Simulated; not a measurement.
# AcCuO2 (NaFeO2 type): how the settings move a single-point run

Question: which choices in the input matter for AcCuO2 (NaFeO2 type)?

Method: reference: DFT PBE, scalar-relativistic, plane waves, PAW.

4 further runs of the same task are left out: 4 that didn't finish.

## (1) The starting structure

Symmetry: R-3m, No. 166, trigonal system. Conventional cell: a = 3.869 Å, b = 3.869 Å, c = 13.885 Å, α = 90.00°, β = 90.00°, γ = 120.00°. Cu (site symmetry -3m) has 6 O at 2.49 Å as nearest neighbours. Around Ac (site symmetry -3m) lie 6 O at 2.55 Å. O (site symmetry 3m) has 3 Cu at 2.49 Å and 3 Ac at 2.55 Å as nearest neighbours.

As a file:

```
CELL_PARAMETERS angstrom
1.93445 1.11686 4.62839
-1.93445 1.11686 4.62839
0.00000 -2.23371 4.62839
ATOMIC_POSITIONS crystal
Cu 0.50000 0.50000 0.50000
Ac 0.00000 0.00000 0.00000
O 0.24525 0.24525 0.24525
O 0.75475 0.75475 0.75475
```

## (2) Baseline

input.yaml

```yaml
crystal:
  lattice:
    - [1.9344531351, 1.1168570383, 4.6283856601]
    - [-1.9344531351, 1.1168570383, 4.6283856601]
    - [0.0, -2.2337140766, 4.6283856601]
  atoms:
    - { symbol: Cu, position: [0.5, 0.5, 0.5] }
    - { symbol: Ac, position: [0.0, 0.0, 0.0] }
    - { symbol: O, position: [0.2452542731, 0.2452542731, 0.2452542731] }
    - { symbol: O, position: [0.7547457269, 0.7547457269, 0.7547457269] }
basis:
  ecutwfc: 600
  ecutrho_ratio: 5
kpoints:
  mp_grid: { grid: [10, 10, 10] }
  band_path:
    path:
      - [[0.0, 0.0, 0.0], [0.5, 0.5, 0.5], [0.79451429, 0.20548571, 0.5]]
      - [[0.5, -0.20548571, 0.20548571], [0.5, 0.0, 0.0], [0.0, 0.0, 0.0], [0.35274286, -0.35274286, 0.0]]
      - [[0.64725714, 0.0, 0.35274286], [0.5, 0.0, 0.5], [0.0, 0.0, 0.0]]
    npoints: 14
hamiltonian:
  xc: pbe
scf:
  occupations: { method: gaussian, width: 0.05 }
  n_extra_bands: 18
output:
  forces: true
  stress: true
  eigenvalues: true
  populations: true
  hubbard: { sites: [{ species: Ac, l: f }] }
  dos: { projected: true, de: 0.02, nscf_kmesh: { grid: [15, 15, 15] } }
  bader: true
  write_density: true
  write_potential: true
  elf: true
  volumetric_format: npy
```

Launch:

```
> dft run input.yaml --threads 2 --pin off --max-ram 3072MiB --backend cpu --events-out ev --progress --plain --runs-dir out
```

From the output:

```text
[...]
Basis set: ecut = 600 eV, 2011 PW (Γ), exchange–correlation on 96×96×96 points (8 copies of the dense FFT grid, shifted against one another)
[...]
k-points: 116 of 1000
[...]
SCF iter   1: F=—  HF=-23800.442126 eV  |F-HF|=—  |Δ(HF+E_count)|=         —  Δρ=1.77e-1  dr2=2.24e1  ethr=3.10e-3  ⟨swp⟩=8.9  Hψ=28223  notcnv=0  defer=475
preconditioner: auto → Kerker (q_TF=auto, 2.664 Å⁻¹)  [metal: Δε(μ)=0.015 eV  Ē_g=12.626 eV  σ=0.050 eV  W_gap=0.17  n_scr=20 (ndim 8)  ℏωp=27.1 eV  f_vac=0.000  D(μ)=0.95/eV (n_scr^D=2)]
SCF iter   2: F=—  HF=-23798.079512 eV  |F-HF|=—  |Δ(HF+E_count)|=    2.36e0  Δρ=7.48e-2  dr2=5.48e0  ethr=3.10e-3  ⟨swp⟩=3.1  Hψ=8321  notcnv=0  defer=1382
[...]
SCF iter   9: F=—  HF=-23796.865736 eV  |F-HF|=—  |Δ(HF+E_count)|=   1.63e-7  Δρ=1.35e-5  dr2=1.45e-7  ethr=1.92e-10  ⟨swp⟩=18.7  Hψ=46292  notcnv=0
SCF iter  10: F=-23796.865736 eV  HF=-23796.865736 eV  |F-HF|=1.30e-8  |Δ(HF+E_count)|=   1.77e-8  Δρ=4.19e-6  dr2=1.15e-8  ethr=1.92e-10  ⟨swp⟩=8.2  Hψ=24253  notcnv=0
[...]
SCF converged after 10 iterations
Free energy (F): -23796.865736 eV
[...]
E sigma→0 (E₀):  -23796.865736 eV
Fermi energy:    13.806626 eV
[...]
  P = ⅓ Tr σ = -0.0176 GPa (-0.176 kbar)
[...]
```

Run time: 40 s. Hardware: 2 threads of Intel Xeon Platinum 8559C (Emerald Rapids), shared host; peak memory 1.2 GiB.

## (3) Changing settings: xc pbesol, accuracy low

input.yaml

```yaml
crystal:
  lattice:
    - [1.934453135113, 1.116857038292, 4.6283856601]
    - [-1.934453135113, 1.116857038292, 4.6283856601]
    - [0.0, -2.233714076585, 4.6283856601]
  atoms:
    - { symbol: Cu, position: [0.5, 0.5, 0.5] }
    - { symbol: Ac, position: [0.0, 0.0, 0.0] }
    - { symbol: O, position: [0.2452542731, 0.2452542731, 0.2452542731] }
    - { symbol: O, position: [0.7547457269, 0.7547457269, 0.7547457269] }
basis:
  ecutwfc: 600
  ecutrho_ratio: 5
kpoints:
  mp_grid: { grid: [10, 10, 10] }
hamiltonian:
  xc: pbesol
scf:
  occupations: { method: gaussian, width: 0.05 }
output:
  forces: true
  stress: true
accuracy: low
```

Launch:

```
> dft run input.yaml --threads 2 --pin off --max-ram 3072MiB --backend cpu --events-out ev --progress --plain --runs-dir out
```

What it wrote (excerpt; [...] marks lines left out):

```text
Warning: RAYON_NUM_THREADS=2 ignored (pool sized by the plan → 2); use --threads N
[...]
Pseudopotentials: kind: paw
Pseudopotential: Cu, paw, valence charge 19, recommended cutoff 420 eV (normal), Cu.paw
Pseudopotential: Ac, paw, valence charge 21, recommended cutoff 590 eV (normal), Ac.paw
Pseudopotential: O, paw, valence charge 6, recommended cutoff 420 eV (normal), O.paw
Functional definition: PBEsol
[...]
Crystal: 4 atoms, lattice volume = 59.998 Å³
Basis set: ecut = 600 eV, 2011 PW (Γ), exchange–correlation on 96×96×96 points (8 copies of the dense FFT grid, shifted against one another)
Bands: 30, of which v1, the nominal top of the filled ones, is band 26 counted from 1 (25 counted from 0)
Symmetry: 12 space group operations
Space group: R-3m (ITA 166), of the structure as read, at distance tolerance 3.9e-5 Å
k-points: 116 of 1000
[...]
SCF iter   1: F=—  HF=-23575.175503 eV  |F-HF|=—  |Δ(HF+E_count)|=         —  Δρ=1.94e-1  dr2=2.58e1  ethr=3.10e-3  ⟨swp⟩=11.8  Hψ=20870  notcnv=0
[...]
SCF iter  10: F=-23571.041733 eV  HF=-23571.041733 eV  |F-HF|=2.40e-10  |Δ(HF+E_count)|=   3.64e-8  Δρ=5.07e-6  dr2=1.56e-8  ethr=1.92e-10  ⟨swp⟩=5.0  Hψ=14184  notcnv=0
[...]
SCF converged after 10 iterations
Free energy (F): -23571.041733 eV
[...]
E sigma→0 (E₀):  -23571.041733 eV
Fermi energy:    13.608326 eV
[...]
--- Forces (eV/Å), atoms counted from 1 ---
  atom   1  Cu     0.00000000     0.00000000    -0.00000000
  atom   2  Ac    -0.00000000    -0.00000000    -0.00000000
  atom   3  O     -0.00000000    -0.00000000     0.03520744
  atom   4  O      0.00000000     0.00000000    -0.03520744
[...]
--- Stress (GPa, compression-positive) ---
       -5.731875       0.000000      -0.000000
        0.000000      -5.731875      -0.000000
       -0.000000      -0.000000      -5.116517
  P = ⅓ Tr σ = -5.5268 GPa (-55.268 kbar)
```

Wall time 8.5 s (2 threads of Intel Xeon Platinum 8559C (Emerald Rapids), shared host); peak memory 0.73 GiB.

Total energies don't compare across a change of functional; the pressure goes from 0.0 to -5.5 GPa, the gap on the mesh goes from 0.54 to 0.46 eV and the largest force goes from 0.01 to 0.04 eV/Å. The accuracy level changed too.

## (4) Variant: mp_grid.grid [5, 5, 5], lower_state_search full

input.yaml

```yaml
crystal:
  lattice:
    - [1.934453135113, 1.116857038292, 4.6283856601]
    - [-1.934453135113, 1.116857038292, 4.6283856601]
    - [0.0, -2.233714076585, 4.6283856601]
  atoms:
    - { symbol: Cu, position: [0.5, 0.5, 0.5] }
    - { symbol: Ac, position: [0.0, 0.0, 0.0] }
    - { symbol: O, position: [0.2452542731, 0.2452542731, 0.2452542731] }
    - { symbol: O, position: [0.7547457269, 0.7547457269, 0.7547457269] }
basis:
  ecutwfc: 600
  ecutrho_ratio: 5
kpoints:
  mp_grid: { grid: [5, 5, 5] }
hamiltonian:
  xc: pbe
scf:
  occupations: { method: gaussian, width: 0.05 }
  lower_state_search: full
output:
  forces: true
  stress: true
```

Launch:

```
> dft run input.yaml --threads 2 --pin off --max-ram 3072MiB --backend cpu --events-out ev --progress --plain --runs-dir out
```

What it wrote (excerpt; [...] marks lines left out):

```text
Warning: RAYON_NUM_THREADS=2 ignored (pool sized by the plan → 2); use --threads N
the run goes by scf.lower_state_search full: where its kind and settings allow, a search for a lower-energy state can add stability tests and further SCF calculations, which can take many times as long as the SCF (see the manual's entry of the key); standard usually adds fewer, off none
[...]
Pseudopotentials: kind: paw
Pseudopotential: Cu, paw, valence charge 19, recommended cutoff 420 eV (normal), Cu.paw
Pseudopotential: Ac, paw, valence charge 21, recommended cutoff 590 eV (normal), Ac.paw
Pseudopotential: O, paw, valence charge 6, recommended cutoff 420 eV (normal), O.paw
Functional definition: PBE
[...]
Crystal: 4 atoms, lattice volume = 59.998 Å³
Basis set: ecut = 600 eV, 2011 PW (Γ), exchange–correlation on 96×96×96 points (8 copies of the dense FFT grid, shifted against one another)
[...]
SCF iter   6: F=-23796.864635 eV  HF=-23796.864635 eV  |F-HF|=7.28e-12  |Δ(HF+E_count)|=  3.64e-12  Δρ=3.14e-8  dr2=6.64e-13  ethr=1.00e-12  ⟨swp⟩=1.0  Hψ=4284  notcnv=0
[...]
an SCF from the run's close, with 11 of the crystal's symmetry operations given up (63 k-points in place of 19), reached no lower state that the run goes on to. This is no proof of a minimum
SCF converged after 10 iterations
Free energy (F): -23796.864635 eV
[...]
E sigma→0 (E₀):  -23796.864635 eV
Fermi energy:    13.793246 eV
[...]
--- Forces (eV/Å), atoms counted from 1 ---
  atom   1  Cu     0.00000000    -0.00000000     0.00000000
  atom   2  Ac    -0.00000000     0.00000000    -0.00000000
  atom   3  O     -0.00000000    -0.00000000     0.00662974
  atom   4  O     -0.00000000     0.00000000    -0.00662974
[...]
--- Stress (GPa, compression-positive) ---
       -0.002250       0.000000      -0.000000
        0.000000      -0.002250       0.000000
       -0.000000       0.000000      -0.055159
  P = ⅓ Tr σ = -0.0199 GPa (-0.199 kbar)
--- Band table (eV; the first three rows and the last of 19) ---
[...]
```

It took 31 s on 2 threads of Intel Xeon Platinum 8559C (Emerald Rapids), shared host; peak memory 0.66 GiB.

Changing the k-point mesh and search for lower states moves the energy by +0.3 meV/atom, and the gap on the mesh goes from 0.54 to 0.56 eV. A gap read on a mesh depends on which points the mesh holds, and a coarse mesh shifts the density too.

## (5) Changed: occupations.method methfessel_paxton, occupations.width 0.001, lower_state_search standard

input.yaml

```yaml
crystal:
  lattice:
    - [1.934453135113, 1.116857038292, 4.6283856601]
    - [-1.934453135113, 1.116857038292, 4.6283856601]
    - [0.0, -2.233714076585, 4.6283856601]
  atoms:
    - { symbol: Cu, position: [0.5, 0.5, 0.5] }
    - { symbol: Ac, position: [0.0, 0.0, 0.0] }
    - { symbol: O, position: [0.2452542731, 0.2452542731, 0.2452542731] }
    - { symbol: O, position: [0.7547457269, 0.7547457269, 0.7547457269] }
basis:
  ecutwfc: 600
  ecutrho_ratio: 5
kpoints:
  mp_grid: { grid: [10, 10, 10] }
hamiltonian:
  xc: pbe
scf:
  occupations: { method: methfessel_paxton, width: 0.001 }
  lower_state_search: standard
output:
  forces: true
  stress: true
```

Launch:

```
> dft run input.yaml --threads 2 --pin off --max-ram 3072MiB --backend cpu --events-out ev --progress --plain --runs-dir out
```

What it wrote (excerpt; [...] marks lines left out):

```text
Warning: RAYON_NUM_THREADS=2 ignored (pool sized by the plan → 2); use --threads N
[...]
Pseudopotentials: kind: paw
Pseudopotential: Cu, paw, valence charge 19, recommended cutoff 420 eV (normal), Cu.paw
Pseudopotential: Ac, paw, valence charge 21, recommended cutoff 590 eV (normal), Ac.paw
Pseudopotential: O, paw, valence charge 6, recommended cutoff 420 eV (normal), O.paw
Functional definition: PBE
[...]
Crystal: 4 atoms, lattice volume = 59.998 Å³
Basis set: ecut = 600 eV, 2011 PW (Γ), exchange–correlation on 96×96×96 points (8 copies of the dense FFT grid, shifted against one another)
Bands: 30, of which v1, the nominal top of the filled ones, is band 26 counted from 1 (25 counted from 0)
Symmetry: 12 space group operations
Space group: R-3m (ITA 166), of the structure as read, at distance tolerance 3.9e-5 Å
k-points: 116 of 1000
[...]
Stability not checked: this state was not tested for a lower state beside it, because cold or Methfessel-Paxton smearing, or corrected tetrahedra, fill the levels in a way that the test cannot read (fill_not_monotonic; see scf.lower_state_search)
Free energy (F): -23796.865736 eV
[...]
E sigma→0 (E₀):  -23796.865736 eV
Fermi energy:    13.804704 eV
Step filling:    the computed levels leave a gap of 0.5352 eV = 535.2 smearing widths at the electron count; against every level under it full and every level over it empty, smearing changes F+E_penalty+E_count by +0.00e0 meV and its σ→0 estimate by +0.00e0 meV
[...]
--- Forces (eV/Å), atoms counted from 1 ---
  atom   1  Cu     0.00000000     0.00000000    -0.00000000
  atom   2  Ac    -0.00000000     0.00000000     0.00000000
  atom   3  O      0.00000000    -0.00000000     0.00527869
  atom   4  O      0.00000000     0.00000000    -0.00527869
[...]
--- Stress (GPa, compression-positive) ---
       -0.002716       0.000000      -0.000000
        0.000000      -0.002716       0.000000
       -0.000000       0.000000      -0.046676
  P = ⅓ Tr σ = -0.0174 GPa (-0.174 kbar)
```

Run time: 8.6 s. Hardware: 2 threads of Intel Xeon Platinum 8559C (Emerald Rapids), shared host; peak memory 0.74 GiB.

The changed input (smearing and search for lower states) leaves the energy the same to the digits printed.

## (6) Changed: chi_scale 0.3

input.yaml

```yaml
crystal:
  lattice:
    - [1.934453135113, 1.116857038292, 4.6283856601]
    - [-1.934453135113, 1.116857038292, 4.6283856601]
    - [0.0, -2.233714076585, 4.6283856601]
  atoms:
    - { symbol: Cu, position: [0.5, 0.5, 0.5] }
    - { symbol: Ac, position: [0.0, 0.0, 0.0] }
    - { symbol: O, position: [0.2452542731, 0.2452542731, 0.2452542731] }
    - { symbol: O, position: [0.7547457269, 0.7547457269, 0.7547457269] }
basis:
  ecutwfc: 600
  ecutrho_ratio: 5
kpoints:
  mp_grid: { grid: [10, 10, 10] }
hamiltonian:
  xc: pbe
scf:
  occupations: { method: gaussian, width: 0.05 }
  initial_density: { chi_scale: 0.3 }
output:
  forces: true
  stress: true
  write_density: true
  write_potential: true
  elf: true
  volumetric_format: npy
```

Launch:

```
> dft run input.yaml --threads 2 --pin off --max-ram 3072MiB --backend cpu --events-out ev --progress --plain --runs-dir out
```

What it wrote (excerpt; [...] marks lines left out):

```text
Warning: RAYON_NUM_THREADS=2 ignored (pool sized by the plan → 2); use --threads N
[...]
Pseudopotentials: kind: paw
Pseudopotential: Cu, paw, valence charge 19, recommended cutoff 420 eV (normal), Cu.paw
Pseudopotential: Ac, paw, valence charge 21, recommended cutoff 590 eV (normal), Ac.paw
Pseudopotential: O, paw, valence charge 6, recommended cutoff 420 eV (normal), O.paw
Functional definition: PBE
[...]
Crystal: 4 atoms, lattice volume = 59.998 Å³
Basis set: ecut = 600 eV, 2011 PW (Γ), exchange–correlation on 96×96×96 points (8 copies of the dense FFT grid, shifted against one another)
Bands: 32, of which v1, the nominal top of the filled ones, is band 26 counted from 1 (25 counted from 0)
Symmetry: 12 space group operations
Space group: R-3m (ITA 166), of the structure as read, at distance tolerance 3.9e-5 Å
k-points: 116 of 1000
[...]
SCF iter   1: F=—  HF=-23915.824973 eV  |F-HF|=—  |Δ(HF+E_count)|=         —  Δρ=1.46e0  dr2=1.98e3  ethr=3.10e-3  ⟨swp⟩=12.8  Hψ=27035  notcnv=0  defer=1
[...]
SCF iter  13: F=-23796.865736 eV  HF=-23796.865736 eV  |F-HF|=1.54e-8  |Δ(HF+E_count)|=   2.46e-8  Δρ=6.30e-6  dr2=2.21e-8  ethr=1.92e-10  ⟨swp⟩=19.6  Hψ=34474  notcnv=0
[...]
SCF converged after 13 iterations
Free energy (F): -23796.865736 eV
[...]
E sigma→0 (E₀):  -23796.865736 eV
Fermi energy:    13.806644 eV
[...]
--- Forces (eV/Å), atoms counted from 1 ---
  atom   1  Cu     0.00000000     0.00000000     0.00000000
  atom   2  Ac    -0.00000000     0.00000000    -0.00000000
  atom   3  O      0.00000000    -0.00000000     0.00524960
  atom   4  O     -0.00000000     0.00000000    -0.00524960
[...]
--- Stress (GPa, compression-positive) ---
       -0.003655       0.000000      -0.000000
        0.000000      -0.003655       0.000000
       -0.000000       0.000000      -0.047226
  P = ⅓ Tr σ = -0.0182 GPa (-0.182 kbar)
--- Band table (eV; the first three rows and the last of 116) ---
[...]
```

It took 13 s on 2 threads of Intel Xeon Platinum 8559C (Emerald Rapids), shared host; peak memory 0.73 GiB.

Same state: the changed start leaves the energy within 0.5 meV/atom.

## (7) Variant: hubbard.sites [{species: Cu, l: d, u_eff: 5.0}], hubbard.double_counting fll, n_extra_bands 4

input.yaml

```yaml
crystal:
  lattice:
    - [1.934453135113, 1.116857038292, 4.6283856601]
    - [-1.934453135113, 1.116857038292, 4.6283856601]
    - [0.0, -2.233714076585, 4.6283856601]
  atoms:
    - { symbol: Cu, position: [0.5, 0.5, 0.5] }
    - { symbol: Ac, position: [0.0, 0.0, 0.0] }
    - { symbol: O, position: [0.2452542731, 0.2452542731, 0.2452542731] }
    - { symbol: O, position: [0.7547457269, 0.7547457269, 0.7547457269] }
basis:
  ecutwfc: 600
  ecutrho_ratio: 5
kpoints:
  mp_grid: { grid: [10, 10, 10] }
hamiltonian:
  xc: pbe
  hubbard: { sites: [{ species: Cu, l: d, u_eff: 5.0 }], double_counting: fll }
scf:
  occupations: { method: gaussian, width: 0.05 }
  n_extra_bands: 4
output:
  forces: true
  stress: true
  write_density: true
  write_potential: true
  elf: true
  volumetric_format: npy
```

Launch:

```
> dft run input.yaml --threads 2 --pin off --max-ram 3072MiB --backend cpu --events-out ev --progress --plain --runs-dir out
```

What it wrote (excerpt; [...] marks lines left out):

```text
Warning: RAYON_NUM_THREADS=2 ignored (pool sized by the plan → 2); use --threads N
Cu: projections on atomic orbitals take those of the free atom [Ne] 3s2 3p6 3d10 4s1, of charge +0.00 (hamiltonian.pseudopotentials.projection_atoms); the dataset's partial waves leave at most 2.0e-6 of an orbital's norm unspanned inside its sphere
Ac: projections on atomic orbitals take those of the free atom [Xe 4f14] 5d10 5f0 6s2 6p6 6d1 7s2, of charge +0.00 (hamiltonian.pseudopotentials.projection_atoms); the dataset's partial waves leave at most 8.6e-6 of an orbital's norm unspanned inside its sphere
O: projections on atomic orbitals take those of the free atom [He] 2s2 2p4, of charge +0.00 (hamiltonian.pseudopotentials.projection_atoms); the dataset's partial waves leave at most 1.9e-8 of an orbital's norm unspanned inside its sphere
scf.n_extra_bands = 4 over 26 filled bands (N_el = 52.0): the run solves 30 bands
[...]
k-points: 116 of 1000
[...]
SCF iter   1: F=—  HF=-23799.171243 eV  |F-HF|=—  |Δ(HF+E_count)|=         —  Δρ=1.19e-1  dr2=1.13e1  ethr=3.10e-3  ⟨swp⟩=11.7  Hψ=20628  notcnv=0
[...]
SCF iter  10: F=-23796.487385 eV  HF=-23796.487385 eV  |F-HF|=3.84e-9  |Δ(HF+E_count)|=   2.19e-7  Δρ=6.34e-6  dr2=2.72e-8  ethr=1.92e-10  ⟨swp⟩=13.9  Hψ=31017  notcnv=0
[...]
SCF converged after 10 iterations
Free energy (F): -23796.487385 eV
[...]
E sigma→0 (E₀):  -23796.487385 eV
Fermi energy:    13.345977 eV
[...]
--- Forces (eV/Å), atoms counted from 1 ---
  atom   1  Cu     0.00000000     0.00000000     0.00000000
  atom   2  Ac    -0.00000000    -0.00000000    -0.00000000
  atom   3  O     -0.00000000    -0.00000000     0.24726268
  atom   4  O      0.00000000     0.00000000    -0.24726268
[...]
--- Stress (GPa, compression-positive) ---
        1.173976       0.000000      -0.000000
        0.000000       1.173976      -0.000000
       -0.000000      -0.000000       1.200969
  P = ⅓ Tr σ = 1.1830 GPa (11.830 kbar)
--- Band table (eV; the first three rows and the last of 116) ---
[...]
Occupation matrices written to <dir>
```

Run time: 14 s. Hardware: 2 threads of Intel Xeon Platinum 8559C (Emerald Rapids), shared host; peak memory 1 GiB.

Changing the Hubbard U and band count moves the energy by +94.6 meV/atom, and the pressure goes from 0.0 to 1.2 GPa, the gap on the mesh goes from 0.54 to 1.32 eV and the largest force goes from 0.01 to 0.25 eV/Å. The U term adds an energy of its own, so the shift says nothing about which run is better. U shifts the shell's levels, filled ones down and empty ones up, which widens the gap here.

## (8) Comparison

| run | ending | energy change | pressure (GPa) | gap (eV) | force (eV/Å) | cycles | time |
| --- | --- | --- | --- | --- | --- | --- | --- |
| reference | converged | 0 | 0.0 | 0.54 | 0.01 | 10 | 40 s |
| 1: xc pbesol, accuracy low | converged | not comparable | -5.5 | 0.46 | 0.04 | 10 | 8.5 s |
| 2: mp_grid.grid [5, 5, 5], lower_state_search full | converged | +0.3 meV/atom | 0.0 | 0.56 | 0.01 | 10 | 31 s |
| 3: occupations.method methfessel_paxton, occupations.width 0.001, lower_state_search standard | converged | 0.0 meV/atom (σ→0) | 0.0 | 0.54 | 0.01 | 10 | 8.6 s |
| 4: chi_scale 0.3 | converged | 0.0 meV/atom | 0.0 | 0.54 | 0.01 | 13 | 13 s |
| 5: hubbard.sites [{species: Cu, l: d, u_eff: 5.0}], hubbard.double_counting fll, n_extra_bands 4 | converged | +94.6 meV/atom (U changed: no physical gain or loss) | 1.2 | 1.32 | 0.25 | 10 | 14 s |

Times don't compare one to one where runs were asked for different outputs or read a saved state (see the inputs); cycles may leave out searches for a lower state.

Residual by cycle in the longest SCF loop of each run; runs are numbered as in the table. The quantity is the density residual dr2, in eV.

| cycle | reference | run 1 | run 2 | run 3 | run 4 | run 5 |
| --- | --- | --- | --- | --- | --- | --- |
| 1 | 22.4 | 25.8 | 21.1 | 21.2 | 2.0e3 | 11.3 |
| 2 | 5.48 | 4.28 | 3.17 | 2.78 | 61.2 | 1.68 |
| 3 | 1.07 | 1.17 | 0.823 | 0.82 | 17.4 | 0.765 |
| 4 | 0.102 | 0.0379 | 0.02 | 0.024 | 5.08 | 0.401 |
| 5 | 0.00208 | 0.0118 | 0.00666 | 0.00796 | 2.98 | 0.0399 |
| 6 | 1.7e-4 | 3.8e-4 | 1.8e-4 | 2.1e-4 | 0.892 | 0.00438 |
| 8 | 4.7e-7 | 1.3e-6 | 6.7e-7 | 1.2e-6 | 0.0443 | 9.4e-6 |
| 9 | 1.4e-7 | 2.5e-7 | 1.7e-7 | 2.0e-7 | 0.0068 | 5.1e-7 |
| 10 | 1.2e-8 | 1.6e-8 | 6.5e-9 | 1.1e-8 | 9.2e-5 | 2.7e-8 |
| 11 | - | - | - | - | 4.4e-6 | - |
| 12 | - | - | - | - | 1.0e-7 | - |
| 13 | - | - | - | - | 2.2e-8 | - |

**Reading.** A changed U is a change of model: its shifts are not errors of convergence. The gap of the reference lacks spin-orbit coupling, though the cell holds Ac.
